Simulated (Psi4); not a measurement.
**BPH3F3 (SMILES [BH3-][P+](F)(F)F), step by step**

Aim: a series of 12 runs (PBE-D4/def2-SVP, PBE0-D4/def2-TZVP, PBE-D4/def2-TZVPP, r2SCAN-D4/def2-TZVPP, B3LYP-D4/def2-TZVPP, PBE0-D4/def2-TZVPP, wB97M-V/def2-TZVPP, CCSD(T)/def2-TZVPP, and more) of BPH3F3. 

The calculation is run with Psi4 1.11.

### Step 1. The molecule

The species is BPH3F3 (8 atoms), meant as a singlet with charge 0. As SMILES, `[BH3-][P+](F)(F)F`. Geometry: relaxed at GFN2-xTB, rattled. The run starts from this shape.

Bond lengths: B1–P2 1.802 Å, P2–F3 1.659 Å, P2–F4 1.573 Å, P2–F5 1.578 Å, B1–H6 1.177 Å, B1–H7 1.191 Å, B1–H8 1.187 Å. Some angles: B1–P2–F3 121.9°, B1–P2–F4 123.7°, B1–P2–F5 127.0°, F3–P2–F4 91.5°, F3–P2–F5 91.5°, F4–P2–F5 91.5°, P2–B1–H6 106.4°, P2–B1–H7 103.0°, P2–B1–H8 107.2°, H6–B1–H7 109.0°.

### Step 2. A structure relaxation at PBE-D4/def2-SVP (density fitting) (run 1)

The input, calc.dat:

```
memory 4.4 GB

molecule m {
  0 1
  B     -0.067282     0.989789     0.535161
  P      0.065272    -0.576295    -0.345519
  F      0.327508    -2.009167     0.448474
  F     -1.107563    -1.207695    -1.183000
  F      1.117521    -0.951899    -1.459946
  H     -1.016734     0.904165     1.226075
  H     -0.292064     1.769315    -0.337390
  H      0.962151     1.162617     1.101265
  symmetry c1
}

set reference rks
set scf_type df
set geom_maxiter 60
set max_force_g_convergence 0.0005

result = optimize('pbe-d4/def2-SVP')
```

On the command line:

```
$ psi4 calc.dat calc.out -n 2
```

calc.out:

```text
Psi4 1.11 release

gradient() will perform analytic gradient computation.

   => Loading Basis Set <=

    Name: DEF2-SVP
    Role: ORBITAL
    Keyword: BASIS

   => PBE-D4(BJ,EEQ)ATM: Empirical Dispersion <=

        a1 =       0.385750
        a2 =       4.806885
       alp =      16.000000
        s6 =       1.000000
        s8 =       0.959481
        s9 =       1.000000
        ga =       3.000000
        gc =       2.000000
        wf =       6.000000

         ---------------------------------------------------------
                                   SCF
                              RKS Reference
                        2 Threads,   4196 MiB Core
         ---------------------------------------------------------

  ==> Geometry <==

    Molecular point group: c1
    Full point group: C1

    Geometry (in Angstrom), charge = 0, multiplicity = 1:

       Center              X                  Y                   Z               Mass
    ------------   -----------------  -----------------  -----------------  -----------------
         B           -0.139270439098     1.796508696913     0.971390907045    11.009305360000
         P           -0.006716439098     0.230424696913     0.090710907045    30.973761998420
         F            0.255519560902    -1.202447303087     0.884703907045    18.998403162730
[... 4 lines of this table left out ...]
         H            0.890162560902     1.969336696913     1.537494907045     1.007825032230

  Running in c1 symmetry.

  Rotational constants: A =      0.16174  B =      0.12063  C =      0.11765 [cm^-1]
  Rotational constants: A =   4848.97989  B =   3616.45521  C =   3527.11064 [MHz]
  Nuclear repulsion =  265.286998798204934

  Charge       = 0
  Multiplicity = 1
  Electrons    = 50
  Nalpha       = 25
  Nbeta        = 25

  ==> Algorithm <==

  SCF Algorithm Type is DF.
  DIIS enabled.
  MOM disabled.
  Fractional occupation disabled.
  Guess Type is SAD.
  Energy threshold   = 1.00e-08
  Density threshold  = 1.00e-08
  Integral threshold = 1.00e-12

  ==> Primary Basis <==

  Basis Set: DEF2-SVP
    Blend: DEF2-SVP
    Number of shells: 41
    Number of basis functions: 89
    Number of Cartesian functions: 94
    Spherical Harmonics?: true
    Max angular momentum: 2

  ==> DFT Potential <==

   => LibXC <=

    Version 7.1.2

   => Composite Functional: PBE-D4BJEEQATM <=

    PBE GGA Exchange-Correlation Functional

    Deriv               =              1
    GGA                 =           TRUE
    Meta                =          FALSE

    Exchange Hybrid     =          FALSE
    MP2 Hybrid          =          FALSE

   => Exchange Functionals <=

    1.0000     XC_GGA_X_PBE

   => Correlation Functionals <=

    1.0000     XC_GGA_C_PBE

   => LibXC Density Thresholds  <==

    XC_GGA_C_PBE:  1.00E-12
    XC_GGA_X_PBE:  1.00E-15

   => Molecular Quadrature <=

    Radial Scheme          =       TREUTLER
    Pruning Scheme         =           NONE
    Nuclear Scheme         =       TREUTLER

    Blocking Scheme        =         OCTREE
    BS radius alpha        =              1
    Pruning alpha          =              1
    Radial Points          =             75
    Spherical Points       =            302
    Total Points           =         172753
    Total Blocks           =           1351
    Max Points             =            256
    Max Functions          =             87
    Weights Tolerance      =       1.00E-15

   => Loading Basis Set <=

    Name: (DEF2-SVP AUX)
    Role: JKFIT
    Keyword: DF_BASIS_SCF

  ==> Integral Setup <==

  DFHelper Memory: AOs need 0.032 GiB; user supplied 2.745 GiB.
  SCF_SUBTYPE=INCORE selected. In-core MEM_DF algorithm will be used.
  Using in-core AOs.

  ==> MemDFJK: Density-Fitted J/K Matrices <==

    J tasked:                   Yes
    K tasked:                    No
    wK tasked:                   No
    Memory [MiB]:              2810
    Algorithm:                 Core
    Schwarz Cutoff:           1E-12
    Mask sparsity (%):       0.6312
    Fitting Condition:        1E-10

   => Auxiliary Basis Set <=

  Basis Set: (DEF2-SVP AUX)
    Blend: DEF2-UNIVERSAL-JKFIT
    Number of shells: 156
    Number of basis functions: 488
    Number of Cartesian functions: 583
    Spherical Harmonics?: true
    Max angular momentum: 4

  Cached 100.0% of DFT collocation blocks in 0.329 [GiB].

  Minimum eigenvalue in the overlap matrix is 2.4755404619E-03.
  Reciprocal condition number of the overlap matrix is 4.9663087219E-04.
    Using symmetric orthogonalization.

  ==> Pre-Iterations <==

  SCF Guess: Superposition of Atomic Densities via on-the-fly atomic UHF (no occupation information).

   -------------------------
    Irrep   Nso     Nmo
   -------------------------
     A         89      89
   -------------------------
    Total      89      89
   -------------------------

  ==> Iterations <==

                           Total Energy        Delta E     RMS |[F,P]|

[... 3 lines left out ...]
   @DF-RKS iter   3:  -666.72417516088740   -6.77323e-01   2.12395e-03 DIIS/ADIIS
[... 4 lines left out ...]
   @DF-RKS iter   8:  -666.74788290305503   -1.02585e-07   4.41828e-06 DIIS
[... 4 lines left out ...]
   @DF-RKS iter  13:  -666.74788297401108   -1.13687e-12   1.66311e-09 DIIS
[... 39 lines left out ...]
    One-Electron Energy =               -1450.6623986129966397
[... 4 lines left out ...]
    Total Energy =                       -666.7478829740110768
[... 138 lines left out ...]
	                                 ==> Convergence Check <==
[... 146 lines left out ...]
                           Total Energy        Delta E     RMS |[F,P]|
[... 5 lines left out ...]
   @DF-RKS iter   4:  -666.76523608674404   -4.51778e-05   6.77436e-05 DIIS
[... 4 lines left out ...]
   @DF-RKS iter   9:  -666.76525262803887   -1.04023e-10   3.07478e-08 DIIS
[... 15 lines left out ...]
  @DF-RKS Final Energy:  -666.76525262804341
[... 7 lines left out ...]
    Empirical Dispersion Energy =          -0.0052830035872149
[... 18 lines left out ...]
 Dipole Z            :         -3.0755074            2.7917707           -0.2837367
[... 99 lines left out ...]
	  Convergence Criteria              o    5.00e-04 *             o             o             o
[... 93 lines left out ...]
   @DF-RKS iter   2:  -666.76457460991196    1.43187e-03   8.16639e-04 DIIS/ADIIS
[... 4 lines left out ...]
   @DF-RKS iter   7:  -666.76656926307624   -1.19210e-08   2.55134e-07 DIIS
[... 15 lines left out ...]
  @DF-RKS Final Energy:  -666.76656926348619
[... 7 lines left out ...]
    Empirical Dispersion Energy =          -0.0052896300910698
[... 18 lines left out ...]
 Dipole Z            :         -3.0294230            2.7754384           -0.2539846
[... 99 lines left out ...]
	  Convergence Criteria              o    5.00e-04 *             o             o             o
[... 110 lines left out ...]
   @DF-RKS iter   2:  -666.76656721368761    3.57275e-05   1.33019e-04 DIIS/ADIIS
[... 4 lines left out ...]
   @DF-RKS iter   7:  -666.76661745489309   -2.09525e-10   4.52367e-08 DIIS
[... 15 lines left out ...]
  @DF-RKS Final Energy:  -666.76661745490617
[... 7 lines left out ...]
    Empirical Dispersion Energy =          -0.0052866681804148
[... 18 lines left out ...]
 Dipole Z            :         -3.0309543            2.7841022           -0.2468522
[... 99 lines left out ...]
	  Convergence Criteria              o    5.00e-04 *             o             o             o
[... 93 lines left out ...]
   @DF-RKS iter   2:  -666.76666545114585    2.53697e-06   3.33095e-05 DIIS
[... 4 lines left out ...]
   @DF-RKS iter   7:  -666.76667024827418   -1.61435e-11   3.16263e-08 DIIS
[... 18 lines left out ...]
    Nuclear Repulsion Energy =            263.0437708780121397
[... 4 lines left out ...]
    VV10 Nonlocal Energy =                  0.0000000000000000
[... 60 lines left out ...]
    Weights Tolerance      =       1.00E-15
[... 126 lines left out ...]
    Weights Tolerance      =       1.00E-15
[... 24 lines left out ...]
   @DF-RKS iter   3:  -666.76668415142854   -5.38189e-06   7.44972e-06 DIIS
[... 4 lines left out ...]
   @DF-RKS iter   8:  -666.76668432194811   -2.27374e-12   7.52200e-09 DIIS
[... 18 lines left out ...]
    One-Electron Energy =               -1445.5898101687616872
[... 4 lines left out ...]
    Total Energy =                       -666.7666843219481052
[... 107 lines left out ...]
	                                 ==> Convergence Check <==
[... 98 lines left out ...]
                           Total Energy        Delta E     RMS |[F,P]|
[... 5 lines left out ...]
   @DF-RKS iter   4:  -666.76669429725098   -4.38631e-08   8.20679e-07 DIIS
[... 4 lines left out ...]
  Energy and wave function converged.
[... 18 lines left out ...]
    Virtual:

      26A     -0.037692    27A     -0.037403    28A     -0.002359
      29A      0.088085    30A      0.114377    31A      0.116079
      32A      0.140224    33A      0.236777    34A      0.244174
[... 17 lines of this table left out ...]
      86A      3.108181    87A      3.224692    88A      3.450251
      89A      3.450378

    Final Occupation by Irrep:
              A
    DOCC [    25 ]
    NA   [    25 ]
    NB   [    25 ]

  @DF-RKS Final Energy:  -666.76669430014010

   => Energetics <=

    Nuclear Repulsion Energy =            262.9668037526736839
    One-Electron Energy =               -1445.6875143363395182
    Two-Electron Energy =                 575.2981187194880022
    DFT Exchange-Correlation Energy =     -59.3388179839488572
    Empirical Dispersion Energy =          -0.0052844520134722
    VV10 Nonlocal Energy =                  0.0000000000000000
    Total Energy =                       -666.7666943001401023

Computation Completed

Properties will be evaluated at   0.000000,   0.000000,   0.000000 [a0]

Properties computed using the SCF density matrix

 Multipole Moments:

 ------------------------------------------------------------------------------------
     Multipole            Electronic (a.u.)      Nuclear  (a.u.)        Total (a.u.)
 ------------------------------------------------------------------------------------

 L = 1.  Multiply by 2.5417464519 to convert [e a0] to [Debye]
 Dipole X            :          0.4776830           -0.4356831            0.0420000
 Dipole Y            :         -5.7716146            5.3008603           -0.4707543
 Dipole Z            :         -3.0349212            2.7877564           -0.2471647
 Magnitude           :                                                    0.5333517

 ------------------------------------------------------------------------------------

	total time  =          1 seconds =       0.02 minutes

         ------------------------------------------------------------
                                   SCF GRAD
         ------------------------------------------------------------

  ==> Geometry <==

    Molecular point group: c1
    Full point group: C1

    Geometry (in Angstrom), charge = 0, multiplicity = 1:

       Center              X                  Y                   Z               Mass
    ------------   -----------------  -----------------  -----------------  -----------------
         B           -0.139998191989     1.766110062174     0.929316886229    11.009305360000
         P           -0.007868475971     0.136839250760     0.072484021433    30.973761998420
         F            0.256742893629    -1.158753227686     0.958664366118    18.998403162730
[... 4 lines of this table left out ...]
         H            0.942707046061     1.882354263854     1.487935486888     1.007825032230

  Nuclear repulsion =  262.966803752673684

   => Molecular Quadrature <=

    Radial Scheme          =       TREUTLER
    Pruning Scheme         =           NONE
    Nuclear Scheme         =       TREUTLER

    Blocking Scheme        =         OCTREE
    BS radius alpha        =              1
    Pruning alpha          =              1
    Radial Points          =             75
    Spherical Points       =            302
    Total Points           =         172815
    Total Blocks           =           1368
    Max Points             =            256
    Max Functions          =             87
    Weights Tolerance      =       1.00E-15

  -Total Gradient:
     Atom            X                  Y                   Z
    ------   -----------------  -----------------  -----------------
       1        0.000078729457     0.000529104037     0.000151743934
       2        0.000033170845    -0.000234826555    -0.000073950963
       3        0.000123027589     0.000329282533    -0.000316855154
[... 4 lines of this table left out ...]
       8       -0.000140712766     0.000001430424     0.000039381067

	total time  =          1 seconds =       0.02 minutes

    			-----------------------------------------

    			 OPTKING 3.0: for geometry optimizations

    			        with contributions from

    			-----------------------------------------

	                            ===> Fragment 1 <==

	 Z (Atomic Numbers)          Masses                          Geom
	       5.000000            11.009305         -0.26455824  3.33746432  1.75615440
	      15.000000            30.973762         -0.01486926  0.25858871  0.13697495
	       9.000000            18.998403          0.48517375 -2.18972625  1.81161310
[... 4 lines of this table left out ...]
	       1.000000             1.007825          1.78145813  3.55713403  2.81179056

	 - Coordinate -           - BOHR/RAD -       - ANG/DEG -
	 R(1,2)           =         3.487630           1.845574
	 R(1,6)           =         2.315416           1.225265
	 R(1,7)           =         2.314560           1.224812
[... 24 lines of this table left out ...]
	 D(5,2,1,8)       =        -1.057931         -60.614980

	        --- Internal Coordinate Step in ANG or DEG, aJ/ANG or AJ/DEG ---
	-------------------------------------------------------------------------------
	           Coordinate      Previous         Force          Change          New
	           ----------      --------        ------          ------        ------
	               R(1,2)       1.84557       -0.00340       -0.00263       1.84294
	               R(1,6)       1.22527       -0.00041       -0.00034       1.22492
	               R(1,7)       1.22481        0.00075        0.00039       1.22520
[... 24 lines of this table left out ...]
	           D(5,2,1,8)     -60.61498       -0.00001        0.13215     -60.48283
	-------------------------------------------------------------------------------

	                                 ==> Convergence Check <==

	Measures of convergence in internal coordinates in au.

	Criteria marked as inactive (o), active & met (*), and active & unmet ( ).

	----------------------------------------------------------------------------------------------
	   Step    Total Energy     Delta E     Max Force     RMS Force      Max Disp      RMS Disp
	----------------------------------------------------------------------------------------------
	  Convergence Criteria              o    5.00e-04 *             o             o             o
	----------------------------------------------------------------------------------------------
	     7    -666.76669430   -9.98e-06 o    4.83e-04 *    2.61e-04 o    1.25e-02 o    5.54e-03 o  ~
	----------------------------------------------------------------------------------------------

Next Geometry in Ang
	Fragment 1 (Ang)

	    B  -0.1438983165   1.7646874902   0.9271420877
	    P  -0.0098062402   0.1372672902   0.0727642629
	    F   0.2530000046  -1.1552627279   0.9657328457
[... 4 lines of this table left out ...]
	    H   0.9446953274   1.8702907275   1.4788351062

    Final optimized geometry and variables:
    Molecular point group: c1
    Full point group: C1

    Geometry (in Angstrom), charge = 0, multiplicity = 1:

    B           -0.139998191989     1.766110062174     0.929316886229
    P           -0.007868475971     0.136839250760     0.072484021433
    F            0.256742893629    -1.158753227686     0.958664366118
[... 4 lines of this table left out ...]
    H            0.942707046061     1.882354263854     1.487935486888

    Psi4 run time: 0:00:19.17

[set-up sections that repeat, and orbital energies of the middle runs, are left out above]
```

On the terminal:

```text
Optimizer: Optimization complete!
```

Run time: 21 s. Hardware: 2 threads of Intel Xeon 6975P-C (Granite Rapids), shared host; peak memory 0.66 GiB.

The path in brief:

| step | energy from the first frame kept (eV) | largest force (eV/Å) |
| --- | --- | --- |
| 0 | 0.0000 | 4.1569 |
| 1 | -0.4727 | 1.5817 |
| 2 | -0.5085 | 0.2623 |
| 3 | -0.5098 | 0.1062 |
| 4 | -0.5112 | 0.0435 |
| 5 | -0.5116 | 0.0630 |
| 6 | -0.5119 | 0.0404 |

After the run. Bond lengths: B1–P2 1.846 Å, P2–F3 1.592 Å, P2–F4 1.592 Å, P2–F5 1.592 Å, B1–H6 1.225 Å, B1–H7 1.225 Å, B1–H8 1.224 Å. Some angles: B1–P2–F3 118.2°, B1–P2–F4 117.4°, B1–P2–F5 118.3°, F3–P2–F4 99.9°, F3–P2–F5 99.6°, F4–P2–F5 99.9°, P2–B1–H6 102.2°, P2–B1–H7 102.4°, P2–B1–H8 103.4°, H6–B1–H7 115.1°.

(Part 1 of 2 ends here.)
